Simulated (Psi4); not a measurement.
# GeH4O (Ge(OH)H3) at CCSD/def2-TZVP

Aim: the vertical ionisation energy of GeH4O (Ge(OH)H3) at CCSD/def2-TZVP, from 2 runs. The job is set up through a Python script.

The results are computed with Psi4 1.11.

### Step 1. The structure to begin with

GeH4O: 6 atoms, total charge 0, spin state singlet. SMILES: `[H][Ge]([H])([H])[OH]`. Geometry: a GFN2-xTB relaxation, a rough one for these elements and not checked as a minimum.

Bond lengths: Ge1–O2 1.734 Å, O2–H3 0.954 Å, Ge1–H4 1.502 Å, Ge1–H5 1.500 Å, Ge1–H6 1.486 Å. Angles: Ge1–O2–H3 118.4°, O2–Ge1–H4 109.5°, O2–Ge1–H5 109.4°, O2–Ge1–H6 102.3°, H4–Ge1–H5 110.1°, H4–Ge1–H6 112.7°, H5–Ge1–H6 112.5°.

### Step 2. A single-point energy at CCSD/def2-TZVP

run.py reads:

```python
import psi4

psi4.set_memory('1600 MB')
psi4.set_num_threads(1)
psi4.set_output_file('output.dat', False)

geom = psi4.geometry("""
Ge    -0.061950    -0.118590    -0.433490
O     -0.067510    -0.102540     1.300730
H      0.339500     0.634930     1.749270
H      1.355280    -0.118780    -0.929990
H     -0.788330     1.089860    -0.945730
H     -0.777000    -1.384870    -0.740790
symmetry c1
no_reorient
no_com
""")

psi4.set_options(dict(reference='rhf', puream=True, e_convergence=1e-09, d_convergence=1e-08, scf_type='pk', num_frozen_docc=10))

e_tot, wfn = psi4.energy('ccsd/def2-TZVP', return_wfn=True)
print(f'total energy {e_tot:.8f} hartree = {e_tot * 27.211386:.5f} eV')
```

On the command line:

```
$ python run.py
```

output.dat, shortened:

```text
[...]
  Running in c1 symmetry.
[...]
  Nuclear repulsion =  129.770592033394195
[...]
  Multiplicity = 1
[...]
  Nalpha       = 22
  Nbeta        = 22
[...]
    Number of basis functions: 103
[...]
   @RHF iter   1: -2151.33717691018910   -2.83371e+00   2.64588e-02 DIIS/ADIIS
[...]
   @RHF iter  11: -2152.60176139999021   -3.63798e-11   8.76091e-09 DIIS
[...]
    Orbital Energies [Eh]
    ---------------------
    Doubly Occupied:
       1A   -405.232935     2A    -52.140818     3A    -46.228489
       4A    -46.228424     5A    -46.228353     6A    -20.542084
       7A     -7.188195     8A     -5.164719     9A     -5.164007
      10A     -5.163846    11A     -1.646969    12A     -1.640157
      13A     -1.639503    14A     -1.635162    15A     -1.634913
      16A     -1.313940    17A     -0.761016    18A     -0.639197
      19A     -0.538599    20A     -0.529554    21A     -0.470667
      22A     -0.449968
[...]
  @RHF Final Energy: -2152.60176139999021
   => Energetics <=
    Nuclear Repulsion Energy =            129.7705920333941947
    One-Electron Energy =               -3260.3816798077409658
    Two-Electron Energy =                 978.0093263743566467
    Total Energy =                      -2152.6017613999902096
[...]
 Multipole Moments:
 ------------------------------------------------------------------------------------
     Multipole            Electronic (a.u.)      Nuclear  (a.u.)        Total (a.u.)
 ------------------------------------------------------------------------------------
 L = 1.  Multiply by 2.5417464519 to convert [e a0] to [Debye]
 Dipole X            :          4.7910172           -4.5221713            0.2688459
 Dipole Y            :          8.7803445           -8.3035700            0.4767745
 Dipole Z            :          7.9096661           -8.1883345           -0.2786684
 Magnitude           :                                                    0.6142052
[...]
      * MP2 total energy                      = -2153.099551977370538
[...]
      * CCSD total energy                     = -2153.115734218167745
```

The script printed:

```text
total energy -2153.11573422 hartree = -58589.26335 eV
```

Wall time 46 s (1 thread of AMD EPYC 7B13 (Zen 3), shared host); peak memory 0.89 GiB.

### Step 3. The doublet cation

geh4o.py reads:

```python
import psi4

psi4.set_memory(1600000000)
psi4.set_num_threads(1)
psi4.set_output_file('geh4o.out', False)

molecule = psi4.geometry("""
1 2
Ge    -0.11706853    -0.22410262    -0.81917738
O     -0.12757541    -0.19377252     2.45802346
H      0.64156202     1.19984381     3.30564122
H      2.56110802    -0.22446167    -1.75742640
H     -1.48972780     2.05953691    -1.78717069
H     -1.46831720    -2.61702502    -1.39989022
units au
symmetry c1
no_reorient
no_com
""")

options = {'basis': 'def2-TZVP', 'reference': 'uhf', 'puream': True, 'e_convergence': 1e-09, 'd_convergence': 1e-08, 'scf_type': 'pk', 'num_frozen_docc': 10, 'maxiter': 200}
psi4.set_options(options)

energy_value, wavefunction = psi4.energy('ccsd', return_wfn=True)
print('E =', round(energy_value, 9))
```

On the command line:

```
$ python geh4o.py
```

geh4o.out, shortened:

```text
[...]
  Running in c1 symmetry.
[...]
  Nuclear repulsion =  129.770592071393281
[...]
  Multiplicity = 2
[...]
  Nalpha       = 22
  Nbeta        = 21
[...]
    Number of basis functions: 103
[...]
   @UHF iter   1: -2151.04190237241801   -2.53843e+00   2.60604e-02 DIIS/ADIIS
[...]
   @UHF iter  17: -2152.23367914169057   -5.45697e-12   7.06928e-09 DIIS
[...]
   @S^2 Observed:                7.618540120E-01
[...]
    Orbital Energies [Eh]
    ---------------------
    Alpha Occupied:
       1A   -405.482141     2A    -52.391828     3A    -46.480096
       4A    -46.478780     5A    -46.478380     6A    -21.018619
       7A     -7.438950     8A     -5.418464     9A     -5.412857
      10A     -5.412093    11A     -1.913837    12A     -1.891137
      13A     -1.889418    14A     -1.882719    15A     -1.882562
      16A     -1.784145    17A     -1.130882    18A     -1.050591
      19A     -1.005633    20A     -0.882114    21A     -0.711286
      22A     -0.703228
    Alpha Virtual:
      23A     -0.123160    24A     -0.039236    25A     -0.022667
[...]
  @UHF Final Energy: -2152.23367914169057
   => Energetics <=
    Nuclear Repulsion Energy =            129.7705920713932812
    One-Electron Energy =               -3247.8805346932449538
    Two-Electron Energy =                 965.8762634801612421
    Total Energy =                      -2152.2336791416901178
  UHF NO Occupations:
  HONO-2 :   20  A 1.9979507
  HONO-1 :   21  A 1.9975435
[...]
 Multipole Moments:
 ------------------------------------------------------------------------------------
     Multipole            Electronic (a.u.)      Nuclear  (a.u.)        Total (a.u.)
 ------------------------------------------------------------------------------------
 L = 1.  Multiply by 2.5417464519 to convert [e a0] to [Debye]
 Dipole X            :          4.7788003           -4.5221712            0.2566291
 Dipole Y            :          8.7722634           -8.3035700            0.4686934
 Dipole Z            :          9.1376957           -8.1883346            0.9493611
 Magnitude           :                                                    1.0894121
[...]
      * MP2 total energy                      = -2152.670409478410420
[...]
      * CCSD total energy                     = -2152.706470009389705
```

On the terminal:

```text
E = -2152.706470009
```

Run time: 2.1 min. Hardware: 1 thread of AMD EPYC 7B13 (Zen 3), shared host; peak memory 0.9 GiB.

### Step 4. What came out

Level: CCSD/def2-TZVP, 10 core orbitals frozen.

```
                                                                  quantity           value
                                               singlet GeH4O: total energy  -2153.11573 Eh
                        singlet GeH4O: HOMO energy (Hartree–Fock orbitals)       -12.24 eV
                        singlet GeH4O: LUMO energy (Hartree–Fock orbitals)         3.19 eV
                      singlet GeH4O: HOMO–LUMO gap (Hartree–Fock orbitals)        15.44 eV
               singlet GeH4O: correlation energy (10 core orbitals frozen)      -514.0 mEh
                                              singlet GeH4O: T1 diagnostic           0.011
                                              doublet cation: total energy  -2152.70647 Eh
doublet cation: HOMO energy (Hartree–Fock orbitals) (highest over α and β)       -18.97 eV
 doublet cation: LUMO energy (Hartree–Fock orbitals) (lowest over α and β)        -7.58 eV
              doublet cation: correlation energy (10 core orbitals frozen)      -472.8 mEh
                         doublet cation: ⟨S²⟩ of the reference determinant           0.762
                                             doublet cation: T1 diagnostic           0.070
                        vertical ionisation energy (to the doublet cation)       11.137 eV
```

**Reading.** The vertical ionisation energy comes to 11.14 eV (257 kcal/mol). The T1 diagnostic (doublet cation) of 0.070 is above the customary mark for such species, so a single reference may not serve.
